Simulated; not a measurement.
This script drives the Python package of the program (0.2.0).

`brfh2osi_opt.py`:
```python
import itertools
import logging
import sys

import dft as az
from ase import Atoms
from ase.data import atomic_numbers, covalent_radii
import numpy as np
import pandas as pd

logging.basicConfig(stream=sys.stdout, format="[%(levelname)s] %(message)s")
log = logging.getLogger("brfh2osi")
log.setLevel(logging.INFO)


def main() -> None:
    atoms = Atoms(["O", "Si", "F", "Br", "H", "H"], positions=[
        (0.6384, 1.1201, -0.23),
        (0.0578, -0.3302, 0.2412),
        (0.2437, -1.3187, -1.0085),
        (-2.02, -0.1648, 0.6768),
        (0.3025, 1.4064, -1.1499),
        (0.8196, -0.7767, 1.4242),
    ])
    brfh2osi = az.Crystal.molecule_from_ase(atoms)

    calculation = (
        brfh2osi.calculation()
        .basis(gaussian="def2-SVP")
        .functional("b3lyp")
    )
    symbols = [site.symbol for site in brfh2osi.cartesian_sites]
    start = np.array([site.position_ang for site in brfh2osi.cartesian_sites], dtype=float)
    def progress(event):
        if event["event"] == "relax_step":
            row = event["data"]
            log.info(f"step {row['step']:3d}  E = {row['lagrangian_ev']:.6f} eV  largest force component {row['allowed_force_max_ev_ang']:.4f} eV/A")


    data = calculation.relax(force_tolerance=0.01).session().plan().execute(on_event=progress).report
    end = np.array(data["positions_ang"])

    log.info(f"E = {data['free_energy_ev']:.6f} eV = {data['free_energy_ev'] / 27.211386246:.7f} Ha")
    print("converged:", data["converged"], " doubts:", data["published_state_doubts"] or "none")

    radius = [covalent_radii[atomic_numbers[s]] for s in symbols]
    span = lambda where, i, j: np.linalg.norm(where[i] - where[j])
    bonded = [(i, j) for i, j in itertools.combinations(range(len(symbols)), 2) if min(span(start, i, j), span(end, i, j)) < 1.2 * (radius[i] + radius[j])]
    log.info("pair        before    after (A)")
    for i, j in bonded:
        print(f"{symbols[i]}{i}-{symbols[j]}{j}".ljust(10), f"{span(start, i, j):8.4f} {span(end, i, j):8.4f}")

    charges = data["charge_distribution"]
    table = pd.DataFrame({"atom": symbols, "mulliken": charges["mulliken_charges_e"], "lowdin": charges["lowdin_charges_e"]})
    print(table.round(3).to_string())
    print("dipole (e A):", np.round(charges["dipole_moment_e_ang"], 4) + 0.0)
    with open("brfh2osi_opt.xyz", "w") as handle:
        handle.write(f"{len(symbols)}\nrelaxed BrFH2OSi\n")
        handle.writelines(f"{s:2s} {x:11.6f} {y:11.6f} {z:11.6f}\n" for s, (x, y, z) in zip(symbols, end))


if __name__ == "__main__":
    main()
```

It is started by `python brfh2osi_opt.py`. How long does it take on 1 thread of Arm Neoverse V2, with other jobs on the host, and how much memory does it need?

It took about 29 s, with a peak of 0.3 GiB, for 1 run of the engine.

Output of `python brfh2osi_opt.py`:
```text
[INFO] step   1  E = -82710.794348 eV  largest force component 2.2310 eV/A
[INFO] step   2  E = -82710.965233 eV  largest force component 0.6884 eV/A
[INFO] step   3  E = -82710.980449 eV  largest force component 0.1559 eV/A
[INFO] step   4  E = -82710.990037 eV  largest force component 0.3003 eV/A
[INFO] step   5  E = -82710.992503 eV  largest force component 0.1646 eV/A
[INFO] step   6  E = -82710.994208 eV  largest force component 0.1301 eV/A
[INFO] step   7  E = -82710.994977 eV  largest force component 0.0303 eV/A
[INFO] step   8  E = -82710.995007 eV  largest force component 0.0039 eV/A
[INFO] E = -82710.995219 eV = -3039.5730108 Ha
converged: True  doubts: none
[INFO] pair        before    after (A)
O0-Si1       1.6317   1.6406
O0-H4        1.0203   0.9653
Si1-F2       1.6042   1.6183
Si1-Br3      2.1294   2.2277
Si1-H5       1.4762   1.4691
  atom  mulliken  lowdin
0    O    -0.368   0.063
1   Si     0.849   0.024
2    F    -0.323  -0.022
3   Br    -0.267   0.023
4    H     0.202  -0.002
5    H    -0.093  -0.087
dipole (e A): [ 0.0213  0.2442 -0.0603]
```

`brfh2osi_opt.xyz`, as written:
```text
6
relaxed BrFH2OSi
O     0.711029    1.086836   -0.326132
Si    0.090181   -0.336981    0.202033
F     0.229543   -1.477010   -0.938005
Br   -2.086040   -0.162350    0.644762
H     0.256448    1.573214   -1.025130
H     0.840839   -0.747609    1.396272
```

Notes:
- Total energies depend on the basis set; only differences at equal settings carry meaning.
- The end point is the stationary point reached from this start; no frequency run checks that it is a minimum, and the basis set is modest.
- The Löwdin charges here are taken after orthogonalising the functions within each atom; they differ from plain Löwdin charges, and their signs can be unphysical.
- b3lyp holds the VWN-RPA fit, as in Gaussian; the form of ORCA and Turbomole is b3lyp5.

(Lines on the test bed's own set-up are left out of the output.)
